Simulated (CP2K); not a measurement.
# AlAsH6 (Al(AsH3)H3), step by step

Aim: energy and gradient (GFN2-xTB), then energy and gradient, then energy and gradient, then energy and forces, then energy and forces, then energy and forces of AlAsH6 (Al(AsH3)H3). 

Program for the calculation: CP2K 2026.2.

5 further runs of the same task are left out: 3 that didn't finish, 2 set aside as unsound or not needed.

## 1. The molecule

AlAsH6: 8 atoms, total charge 0, spin state singlet. SMILES: `[H][Al]([H])([H])<-[AsH3]`. One bond was lengthened or shortened from a relaxed shape.

Bond lengths: Al1–As2 2.650 Å, As2–H3 1.495 Å, As2–H4 1.492 Å, As2–H5 1.344 Å, Al1–H6 1.570 Å, Al1–H7 1.569 Å, Al1–H8 1.570 Å. Some angles: Al1–As2–H3 125.8°, Al1–As2–H4 123.4°, Al1–As2–H5 125.1°, As2–Al1–H6 94.8°, As2–Al1–H7 95.4°, As2–Al1–H8 94.7°, H3–As2–H4 90.7°, H3–As2–H5 90.7°, H4–As2–H5 90.6°, H6–Al1–H7 119.3°.

## 2. Energy and forces at GFN2-xTB (run 1)

File molecule.inp:

```
&GLOBAL
  PROJECT molecule
  RUN_TYPE ENERGY_FORCE
  PRINT_LEVEL MEDIUM
&END GLOBAL

&FORCE_EVAL
  METHOD QS
  &DFT
    CHARGE 0
    MULTIPLICITY 1
    &QS
      METHOD XTB
      EPS_DEFAULT 1.0E-10
      &XTB
        GFN_TYPE TBLITE
        &TBLITE
          METHOD GFN2
        &END TBLITE
        CHECK_ATOMIC_CHARGES F
      &END XTB
    &END QS
    &POISSON
      PERIODIC NONE
      POISSON_SOLVER ANALYTIC
    &END POISSON
    &SCF
      SCF_GUESS ATOMIC
      EPS_SCF 1.0E-06
      MAX_SCF 150
      ADDED_MOS 8
      &DIAGONALIZATION
        ALGORITHM STANDARD
      &END DIAGONALIZATION
      &MIXING
        METHOD DIRECT_P_MIXING
        ALPHA 0.4
      &END MIXING
      &SMEAR ON
        METHOD FERMI_DIRAC
        ELECTRONIC_TEMPERATURE [K] 300
      &END SMEAR
    &END SCF
    &PRINT
      &MOMENTS
        PERIODIC F
        REFERENCE COM
        MAX_MOMENT 1
      &END MOMENTS
      &MO ON
        ENERGIES T
        OCCUPATION_NUMBERS T
        NDIGITS 6
        &EACH
          QS_SCF 0
        &END EACH
        ADD_LAST NUMERIC
      &END MO
      &HIRSHFELD OFF
      &END HIRSHFELD
    &END PRINT
  &END DFT
  &SUBSYS
    &CELL
      ABC [angstrom] 14.6 14.7 15.7
      PERIODIC NONE
    &END CELL
    &COORD
      Al    -0.126874     0.022913    -1.507076
      As    -0.119954     0.016573     1.142634
      H      0.609526     0.985613     2.016614
      H      0.379246    -1.127147     1.960924
      H     -1.212530     0.114530     1.918830
      H      1.436876    -0.005547    -1.643116
      H     -0.885644     1.388873    -1.648456
      H     -0.930334    -1.319627    -1.636706
    &END COORD
    &TOPOLOGY
      &CENTER_COORDINATES
      &END CENTER_COORDINATES
    &END TOPOLOGY
  &END SUBSYS
  &PRINT
    &FORCES ON
    &END FORCES
  &END PRINT
&END FORCE_EVAL
```

Started as:

```
$ OMP_NUM_THREADS=1 cp2k.psmp -i molecule.inp -o molecule.out
```

Log:

```text
CP2K| version string:                                       CP2K version 2026.2
[...]
 GLOBAL| Method name                                                        CP2K
[...]
 GLOBAL| Run type                                                   ENERGY_FORCE
[...]
                             - Atoms:                                          8
[...]
                             - Spherical basis functions:                     24
[...]
 Number of electrons:                                                         14
[...]
  *** SCF run converged in    12 steps ***
[...]
  Fermi energy:                                                -0.25545863453812
[...]
 TB_DIPOLE| Moment [Debye]         -0.14684547       0.01254967       2.18604798
 TB_DIPOLE| Derivative [a.u.]       0.00000000       0.00000000       0.00000000
[...]
 ENERGY| Total FORCE_EVAL ( QS ) energy [hartree]             -6.476998286803340
 FORCES| Atomic forces [hartree/bohr]
 FORCES|   Atom     x               y               z               |f|
 FORCES|      1  8.76802302E-04 -1.39689651E-04  3.19737067E-04   9.43677523E-04
 FORCES|      2  5.79333348E-02 -4.78643783E-03 -3.93882310E-02   7.02183310E-02
 FORCES|      3  8.07632014E-04 -2.76256117E-04 -5.96673789E-04   1.04144444E-03
 FORCES|      4  1.11412413E-03 -3.17820404E-04 -3.86585080E-04   1.22136416E-03
 FORCES|      5 -5.99294845E-02  5.42202838E-03  4.00221583E-02   7.22683517E-02
 FORCES|      6 -1.96912009E-04  1.75059346E-05 -2.58882684E-04   3.25731548E-04
 FORCES|      7 -2.86550440E-04  4.55740088E-05  1.46570911E-04   3.25071034E-04
 FORCES|      8 -3.18946315E-04  3.50956770E-05  1.41906288E-04   3.50850186E-04
 FORCES| Sum     6.56484415E-17 -2.85009646E-17  6.67055387E-17
 FORCES| Total atomic force                                       9.78348187E-17
[...]
```

It took 1.1 s on 1 thread of AMD EPYC 7R43 (Zen 3), shared host; peak memory 0.18 GiB.

## 3. Energy and gradient at GFN2-xTB (run 2)

File job.inp:

```
&force_eval
   method Quickstep
   &dft
      # Quickstep
      &qs
         method XTB
         eps_default 1.0E-10
         &xtb
            gfn_type TBLITE
            &tblite
               method GFN2
            &end
            check_atomic_charges F
         &end
      &end
      &poisson
         periodic NONE
         poisson_solver ANALYTIC
      &end
      # SCF settings
      &scf
         scf_guess ATOMIC
         eps_scf 1.0E-06
         max_scf 150
         added_mos 8
         &diagonalization
            algorithm STANDARD
         &end
         &mixing
            method DIRECT_P_MIXING
            alpha 0.4
         &end
         &smear ON
            method FERMI_DIRAC
            electronic_temperature [K] 300
         &end
      &end
      # extra output
      &print
         &moments
            periodic F
            reference COM
            max_moment 1
         &end
         &mo ON
            energies T
            occupation_numbers T
            ndigits 6
            &each
               qs_scf 0
            &end
            add_last NUMERIC
         &end
         &hirshfeld OFF
         &end
      &end
   &end
   &subsys
      # box in angstrom
      &cell
         abc 14.7 14.7 15.7
         periodic NONE
      &end
      &coord
         Al    -0.066220     0.017475    -1.550166
         As    -0.059300     0.011135     1.099544
         H      0.670180     0.980175     1.973524
         H      0.439900    -1.132585     1.917834
         H     -1.212530     0.114530     1.918830
         H      1.497530    -0.010985    -1.686206
         H     -0.824990     1.383435    -1.691546
         H     -0.869680    -1.325065    -1.679796
      &end
      &topology
         &center_coordinates
         &end
      &end
   &end
   # extra output
   &print
      &forces ON
      &end
   &end
&end
&global
   project job
   run_type ENERGY_FORCE
   print_level MEDIUM
&end
```

Started as:

```
$ OMP_NUM_THREADS=1 cp2k.psmp job.inp > job.out
```

Log:

```text
CP2K| version string:                                       CP2K version 2026.2
[...]
 GLOBAL| Method name                                                        CP2K
[...]
 GLOBAL| Run type                                                   ENERGY_FORCE
[...]
                             - Atoms:                                          8
[...]
                             - Spherical basis functions:                     24
[...]
 Number of electrons:                                                         14
[...]
  *** SCF run converged in    12 steps ***
[...]
  Fermi energy:                                                -0.25481161473632
[...]
 TB_DIPOLE| Moment [Debye]         -0.07627424       0.00588580       2.18351778
 TB_DIPOLE| Derivative [a.u.]       0.00000000       0.00000000       0.00000000
[...]
 ENERGY| Total FORCE_EVAL ( QS ) energy [hartree]             -6.483715903974715
 FORCES| Atomic forces [hartree/bohr]
 FORCES|   Atom     x               y               z               |f|
 FORCES|      1  4.83853404E-04 -1.09770847E-04  1.42225083E-04   5.16131504E-04
 FORCES|      2  2.16174450E-02 -1.50409442E-03 -1.45163357E-02   2.60825656E-02
 FORCES|      3  2.60137762E-04 -3.09441781E-04 -3.45363319E-04   5.31696994E-04
 FORCES|      4  5.80401545E-04 -1.75974679E-04 -1.37539018E-04   6.21892292E-04
 FORCES|      5 -2.24974714E-02  2.03588880E-03  1.48547770E-02   2.70360031E-02
 FORCES|      6 -1.36044815E-04  6.13148026E-06 -1.36392577E-04   1.92740037E-04
 FORCES|      7 -1.39239574E-04  1.32293149E-05  7.04374841E-05   1.56601765E-04
 FORCES|      8 -1.69081969E-04  4.40321336E-05  6.81909836E-05   1.87556794E-04
 FORCES| Sum    -1.78893358E-18  1.81129525E-17 -5.46031319E-17
 FORCES| Total atomic force                                       5.75567663E-17
[...]
```

Wall time 1.1 s (1 thread of AMD EPYC 7R43 (Zen 3), shared host); peak memory 0.18 GiB.

## 4. Energy and gradient at GFN2-xTB (run 3)

File gas.inp:

```
&GLOBAL
  PROJECT_NAME gas
  RUN_TYPE ENERGY_FORCE
  PRINT_LEVEL MEDIUM
&END GLOBAL

&FORCE_EVAL
  METHOD QUICKSTEP
  &DFT
    CHARGE 0
    MULTIPLICITY 1
    &QS
      METHOD XTB
      EPS_DEFAULT 1.0E-10
      &XTB
        GFN_TYPE TBLITE
        &TBLITE
          METHOD GFN2
        &END TBLITE
        CHECK_ATOMIC_CHARGES F
      &END XTB
    &END QS
    &POISSON
      PERIODIC NONE
      POISSON_SOLVER ANALYTIC
    &END POISSON
    &SCF
      SCF_GUESS ATOMIC
      EPS_SCF 1.0E-06
      MAX_SCF 150
      ADDED_MOS 8
      &DIAGONALIZATION
        ALGORITHM STANDARD
      &END DIAGONALIZATION
      &MIXING
        METHOD DIRECT_P_MIXING
        ALPHA 0.4
      &END MIXING
      &SMEAR ON
        METHOD FERMI_DIRAC
        ELECTRONIC_TEMPERATURE [K] 300
      &END SMEAR
    &END SCF
    &PRINT
      &MOMENTS
        PERIODIC F
        REFERENCE COM
        MAX_MOMENT 1
      &END MOMENTS
      &MO ON
        ENERGIES T
        OCCUPATION_NUMBERS T
        NDIGITS 6
        &EACH
          QS_SCF 0
        &END EACH
        ADD_LAST NUMERIC
      &END MO
      &HIRSHFELD OFF
      &END HIRSHFELD
    &END PRINT
  &END DFT
  &SUBSYS
    &CELL
      ABC [angstrom] 14.8 14.7 15.7
      PERIODIC NONE
    &END CELL
    &COORD
      Al    -0.005485     0.012030    -1.593313
      As     0.001435     0.005690     1.056397
      H      0.730915     0.974730     1.930377
      H      0.500635    -1.138030     1.874687
      H     -1.212530     0.114530     1.918830
      H      1.558265    -0.016430    -1.729353
      H     -0.764255     1.377990    -1.734693
      H     -0.808945    -1.330510    -1.722943
    &END COORD
    &TOPOLOGY
      &CENTER_COORDINATES
      &END CENTER_COORDINATES
    &END TOPOLOGY
  &END SUBSYS
  &PRINT
    &FORCES ON
    &END FORCES
  &END PRINT
&END FORCE_EVAL
```

Started as:

```
$ OMP_NUM_THREADS=1 cp2k.psmp gas.inp > gas.out
```

Log:

```text
CP2K| version string:                                       CP2K version 2026.2
[...]
 GLOBAL| Method name                                                        CP2K
[...]
 GLOBAL| Run type                                                   ENERGY_FORCE
[...]
                             - Atoms:                                          8
[...]
                             - Spherical basis functions:                     24
[...]
 Number of electrons:                                                         14
[...]
  *** SCF run converged in    12 steps ***
[...]
  Fermi energy:                                                -0.25497342306632
[...]
 TB_DIPOLE| Moment [Debye]          0.00176878      -0.00147757       2.17466234
 TB_DIPOLE| Derivative [a.u.]       0.00000000       0.00000000       0.00000000
[...]
 ENERGY| Total FORCE_EVAL ( QS ) energy [hartree]             -6.485471280005827
 FORCES| Atomic forces [hartree/bohr]
 FORCES|   Atom     x               y               z               |f|
 FORCES|      1  1.10444616E-04 -8.13215358E-05 -1.45981838E-06   1.37161717E-04
 FORCES|      2  1.11004131E-04  4.48304784E-04 -1.21250275E-04   4.77494215E-04
 FORCES|      3 -1.80933369E-04 -3.06422148E-04 -9.31528968E-05   3.67843552E-04
 FORCES|      4  1.42799007E-04 -9.30538605E-05  1.10881519E-04   2.03335409E-04
 FORCES|      5 -9.47792755E-05  3.44451425E-06  1.10280974E-04   1.45454010E-04
 FORCES|      6 -7.22495402E-05 -4.72550920E-06 -1.14683336E-05   7.33065425E-05
 FORCES|      7  5.79879268E-06 -1.96425212E-05  2.62401200E-06   2.06480041E-05
 FORCES|      8 -2.20843625E-05  5.34162760E-05  3.54481835E-06   5.79101316E-05
 FORCES| Sum    -2.08437868E-17  4.02374531E-17 -6.63125154E-17
 FORCES| Total atomic force                                       8.03172819E-17
[...]
```

Run time: 1.1 s. Hardware: 1 thread of AMD EPYC 7R43 (Zen 3), shared host; peak memory 0.18 GiB.

[end of part 1 of 2]
